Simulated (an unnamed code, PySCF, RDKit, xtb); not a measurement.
# C3H7AlF2O: ranking a sample of isomers, part 3 of 3

A sample of isomers of C3H7AlF2O is drawn. Aim: find which of them has the lowest free energy at 298.15 K, then its properties. The sample is small against all isomers, and the most stable one of this formula need not be in it. One structure proposed beforehand is put among the starts (marked given), to see whether the search confirms or beats it.

xtb, the unnamed code and PySCF; isolated molecules.

### Step 16. NMR shieldings (GIAO PBE0/pcSseg-1)

An in-house driver calls PySCF's response routines at GIAO PBE0/pcSseg-1; it has no typed input.

Standard output:

```text
coarse grid: 12480 points
cycle   1  E = -635.2410128219  dE =  4.851e-01  |g| = 1.066e+00  |ddm| = 3.252e+00
cycle   2  E = -634.9810406344  dE =  2.600e-01  |g| = 1.658e+00  |ddm| = 1.616e+00
cycle   3  E = -635.4344887342  dE = -4.534e-01  |g| = 1.297e-01  |ddm| = 1.058e+00
cycle   4  E = -635.4372896441  dE = -2.801e-03  |g| = 5.733e-02  |ddm| = 1.161e-01
cycle   5  E = -635.4378119522  dE = -5.223e-04  |g| = 1.482e-02  |ddm| = 3.824e-02
cycle   6  E = -635.4378493762  dE = -3.742e-05  |g| = 2.869e-03  |ddm| = 9.682e-03
cycle   7  E = -635.4378510458  dE = -1.670e-06  |g| = 2.774e-04  |ddm| = 1.835e-03
final grid: 117536 points
cycle   8  E = -635.5025099759  dE = -4.290e-05  |g| = 1.074e-02  |ddm| = 2.286e-02
cycle   9  E = -635.5024847438  dE =  2.523e-05  |g| = 1.600e-02  |ddm| = 1.627e-02
cycle  10  E = -635.5025324609  dE = -4.772e-05  |g| = 1.519e-03  |ddm| = 9.919e-03
cycle  11  E = -635.5025329464  dE = -4.855e-07  |g| = 2.154e-04  |ddm| = 1.225e-03
cycle  12  E = -635.5025329545  dE = -8.141e-09  |g| = 8.372e-05  |ddm| = 2.013e-04
cycle  13  E = -635.5025329556  dE = -1.011e-09  |g| = 2.826e-05  |ddm| = 5.750e-05
cycle  14  E = -635.5025329557  dE = -1.264e-10  |g| = 4.574e-06  |ddm| = 1.820e-05
converged SCF energy = -635.5025329557

GIAO shielding tensors (ppm)
atom      isotropic    diamagn.    paramagn.     s11        s22        s33       span
  0 C      155.530     249.656     -94.126    133.667    148.331    184.592     50.924
  1 C      117.279     241.298    -124.019     91.879    101.805    158.152     66.273
  2 C      155.521     249.665     -94.144    133.639    148.328    184.596     50.957
  3 Al     494.973     794.611    -299.638    419.057    503.966    561.897    142.840
  4 F      364.146     469.468    -105.322    312.987    330.390    449.062    136.075
  5 F      377.117     468.739     -91.622    328.720    339.653    462.979    134.259
  6 O      258.333     394.681    -136.349    231.409    260.374    283.215     51.806
  7 H       30.144      29.609       0.536     26.005     27.522     36.906     10.901
  8 H       29.786      29.752       0.034     26.430     27.289     35.640      9.210
  9 H       30.230      31.252      -1.022     27.158     30.117     33.415      6.257
 10 H       27.305      29.533      -2.228     23.932     25.773     32.210      8.278
 11 H       29.786      29.763       0.023     26.430     27.290     35.639      9.209
 12 H       30.143      29.614       0.529     26.004     27.519     36.905     10.901
 13 H       30.232      31.259      -1.028     27.162     30.118     33.416      6.254
```

Isotropic shieldings, averaged over atoms that the bond graph makes equivalent (absolute, not shifts):

| atoms | shielding (ppm) |
| --- | --- |
| C1, C3 | 155.5 |
| C2 | 117.3 |
| Al4 | 495.0 |
| F5, F6 | 370.6 |
| O7 | 258.3 |
| H8, H9, H10, H12, H13, H14 | 30.05 |
| H11 | 27.31 |

### Step 17. The cation at the same geometry (PBE0/def2-SVPD)

Input file input.yaml:

```yaml
crystal:
  periodic: [false, false, false]
  atoms:
    - {symbol: C, position_ang: [-0.452229, -1.307401, 0.679137]}
    - {symbol: C, position_ang: [0.648003, -0.302680, 0.381230]}
    - {symbol: C, position_ang: [1.046845, -0.295705, -1.084982]}
    - {symbol: Al, position_ang: [-1.003723, 1.992229, 0.293532]}
    - {symbol: F, position_ang: [-2.079119, 1.536482, -0.878527]}
    - {symbol: F, position_ang: [-1.185423, 3.476381, 0.986385]}
    - {symbol: O, position_ang: [0.251423, 0.989816, 0.785530]}
    - {symbol: H, position_ang: [-0.138172, -2.333545, 0.435247]}
    - {symbol: H, position_ang: [-0.722018, -1.275392, 1.745433]}
    - {symbol: H, position_ang: [-1.350986, -1.076157, 0.082331]}
    - {symbol: H, position_ang: [1.535309, -0.560204, 0.987583]}
    - {symbol: H, position_ang: [1.835265, 0.450656, -1.264079]}
    - {symbol: H, position_ang: [1.425417, -1.278287, -1.404915]}
    - {symbol: H, position_ang: [0.176408, -0.045391, -1.715202]}
basis:
  gaussian:
    orbitals: def2-SVPD
total_charge: 1
magnetization:
  spin_polarized: true
  initial_magnetization: 1
hamiltonian:
  xc: pbe0
```

Run with:

```console
$ dft run input.yaml --threads 2 --pin off --max-ram 6090MiB --events-out events.jsonl --progress --plain --runs-dir runs
```

Standard output, shortened:

```text
Warning: RAYON_NUM_THREADS=2 ignored (pool sized by the plan → 2); use --threads N
[... 2 set-up lines as earlier in the session ...]
[...]
1755 factors; their error is unknown
[...]
mean field -17273.99315727 eV, -634.8075397967 hartree, gradient 4.5e-6 eV, S^2 0.754646; 2 other end points of the search recorded, 0 dependent functions left out
reference -17273.99319961 eV, -634.8075413527 hartree; 32, 31 occupied and 177, 178 virtual orbitals, 1755 factors
Total energy: -17273.99319961 eV, -634.8075413527 hartree
```

Wall time 17 s (2 threads of AMD EPYC 9R45 (Zen 5), shared host); peak memory 1.3 GiB.

Difference from the parent: 10.77 eV.

### Step 18. The anion at the same geometry (PBE0/def2-SVPD)

Input file input.yaml:

```yaml
crystal:
  periodic: [false, false, false]
  atoms:
    - symbol: C
      position_ang: [-0.452229, -1.307401, 0.679137]
    - symbol: C
      position_ang: [0.648003, -0.302680, 0.381230]
    - symbol: C
      position_ang: [1.046845, -0.295705, -1.084982]
    - symbol: Al
      position_ang: [-1.003723, 1.992229, 0.293532]
    - symbol: F
      position_ang: [-2.079119, 1.536482, -0.878527]
    - symbol: F
      position_ang: [-1.185423, 3.476381, 0.986385]
    - symbol: O
      position_ang: [0.251423, 0.989816, 0.785530]
    - symbol: H
      position_ang: [-0.138172, -2.333545, 0.435247]
    - symbol: H
      position_ang: [-0.722018, -1.275392, 1.745433]
    - symbol: H
      position_ang: [-1.350986, -1.076157, 0.082331]
    - symbol: H
      position_ang: [1.535309, -0.560204, 0.987583]
    - symbol: H
      position_ang: [1.835265, 0.450656, -1.264079]
    - symbol: H
      position_ang: [1.425417, -1.278287, -1.404915]
    - symbol: H
      position_ang: [0.176408, -0.045391, -1.715202]
basis:
  gaussian:
    orbitals: def2-SVPD
total_charge: -1
magnetization:
  spin_polarized: true
  initial_magnetization: 1
hamiltonian:
  xc: {name: PBE0}
scf:
  lower_state_search: off
```

Run with:

```console
$ dft run input.yaml --threads 2 --pin off --max-ram 6090MiB --events-out events.jsonl --progress --plain --runs-dir runs
```

Standard output, shortened:

```text
Warning: RAYON_NUM_THREADS=2 ignored (pool sized by the plan → 2); use --threads N
[... 2 set-up lines as earlier in the session ...]
[...]
1755 factors; their error is unknown
[...]
mean field -17284.53872679 eV, -635.1950823285 hartree, gradient 9.6e-6 eV, S^2 0.751353; 0 other end points of the search recorded, 0 dependent functions left out
reference -17284.53877575 eV, -635.1950841277 hartree; 33, 32 occupied and 176, 177 virtual orbitals, 1755 factors
Total energy: -17284.53877575 eV, -635.1950841277 hartree
Checks for a lower state left out: stability, starts, cluster_reference, orbital_swaps, neighbouring_geometries, increment
```

It took 3.6 s on 2 threads of AMD EPYC 9R45 (Zen 5), shared host; peak memory 0.77 GiB.

Parent less the species with the added electron: -0.22 eV. In this basis the extra electron isn't bound at this geometry, so the number hangs on the basis; a diffuse state bound by the dipole can't be described by it.

### Step 19. The triplet at the same geometry (PBE0/def2-SVPD)

Input file input.yaml:

```yaml
crystal:
  periodic: [false, false, false]
  atoms:
    - {symbol: C, position_ang: [-0.452229, -1.307401, 0.679137]}
    - {symbol: C, position_ang: [0.648003, -0.302680, 0.381230]}
    - {symbol: C, position_ang: [1.046845, -0.295705, -1.084982]}
    - {symbol: Al, position_ang: [-1.003723, 1.992229, 0.293532]}
    - {symbol: F, position_ang: [-2.079119, 1.536482, -0.878527]}
    - {symbol: F, position_ang: [-1.185423, 3.476381, 0.986385]}
    - {symbol: O, position_ang: [0.251423, 0.989816, 0.785530]}
    - {symbol: H, position_ang: [-0.138172, -2.333545, 0.435247]}
    - {symbol: H, position_ang: [-0.722018, -1.275392, 1.745433]}
    - {symbol: H, position_ang: [-1.350986, -1.076157, 0.082331]}
    - {symbol: H, position_ang: [1.535309, -0.560204, 0.987583]}
    - {symbol: H, position_ang: [1.835265, 0.450656, -1.264079]}
    - {symbol: H, position_ang: [1.425417, -1.278287, -1.404915]}
    - {symbol: H, position_ang: [0.176408, -0.045391, -1.715202]}
basis:
  gaussian:
    orbitals: def2-SVPD
magnetization:
  spin_polarized: true
  initial_magnetization: 2
hamiltonian:
  xc: pbe0
```

Run with:

```console
$ dft run input.yaml --threads 2 --pin off --max-ram 6090MiB --events-out events.jsonl --progress --plain --runs-dir runs
```

Standard output, shortened:

```text
Warning: RAYON_NUM_THREADS=2 ignored (pool sized by the plan → 2); use --threads N
[... 2 set-up lines as earlier in the session ...]
[...]
1755 factors; their error is unknown
[...]
mean field -17278.56921377 eV, -634.9757067714 hartree, gradient 1.3e-5 eV, S^2 2.005253; 2 other end points of the search recorded, 0 dependent functions left out
reference -17278.56926615 eV, -634.9757086961 hartree; 33, 31 occupied and 176, 178 virtual orbitals, 1755 factors
Total energy: -17278.56926615 eV, -634.9757086961 hartree
```

Wall time 15 s (2 threads of AMD EPYC 9R45 (Zen 5), shared host); peak memory 1.3 GiB.

It lies 6.19 eV above the singlet.

### Step 20. Outcome

The summary covers parts 1 to 3.

```
                                           quantity                                                                                                                              value
                             lowest structure found                                                                                                      CC(C)[O][Al]([F])[F], singlet
                                      next finalist                                                                              CCC[O][Al]([F])[F], singlet, 5.0 kcal/mol higher in G
          share at equilibrium, among the finalists                                                                                                                            100.0 %
                                             funnel  69 starts, 61 minima at GFN2-xTB from these starts (65 with those found later), 12 screening runs, 2 rescued, 4 relaxed, 3 ranked
                     dipole moment (PBE0/def2-SVPD)                                                                                                                             2.46 D
                       HOMO energy (PBE0/def2-SVPD)                                                                                                                           -8.67 eV
                       LUMO energy (PBE0/def2-SVPD)                                                                                                                           -1.08 eV
                     HOMO–LUMO gap (PBE0/def2-SVPD)                                                                                                                            7.59 eV
              lowest excitation (TD-PBE0/def2-SVPD)                                                                                                                6.25 eV (f = 0.026)
lowest triplet excitation, same level, Tamm-Dancoff                                                                                                                            5.96 eV
                         vertical ionisation energy                                                                                                                           10.77 eV
                         vertical electron affinity                                                                                 -0.22 eV (unbound: the value depends on the basis)
                      vertical triplet less singlet                                                                                                                           +6.19 eV
```

What this shows: The search ends on `CC(C)[O][Al]([F])[F]`. The margin of 5.0 kcal/mol over the next finalist is beyond the usual error of the last level; it says nothing of structures that weren't ranked. GFN2-xTB, r2SCAN-D4/def2-SVP, PBE0-D4/def2-SVP, HF/def2-SVP and MP2/def2-SVP already put its bonding pattern lowest among the structures in one piece; HF/STO-3G favours the singlet [CH3][O]1[CH2][CH2][Al]1([F])[F] ‡ (c569a, not a finalist). One minimum inside the window was never screened. The structure proposed beforehand is the winner. Lowest found is not proven lowest: the search is finite, and each finalist counts with one conformer. The lowest isomer need not be the one that is made and kept in a bottle, which depends on barriers.

‡ marks the bonded skeleton alone, with all bonds drawn single: no Lewis structure was assigned that passes a check against the bond lengths.
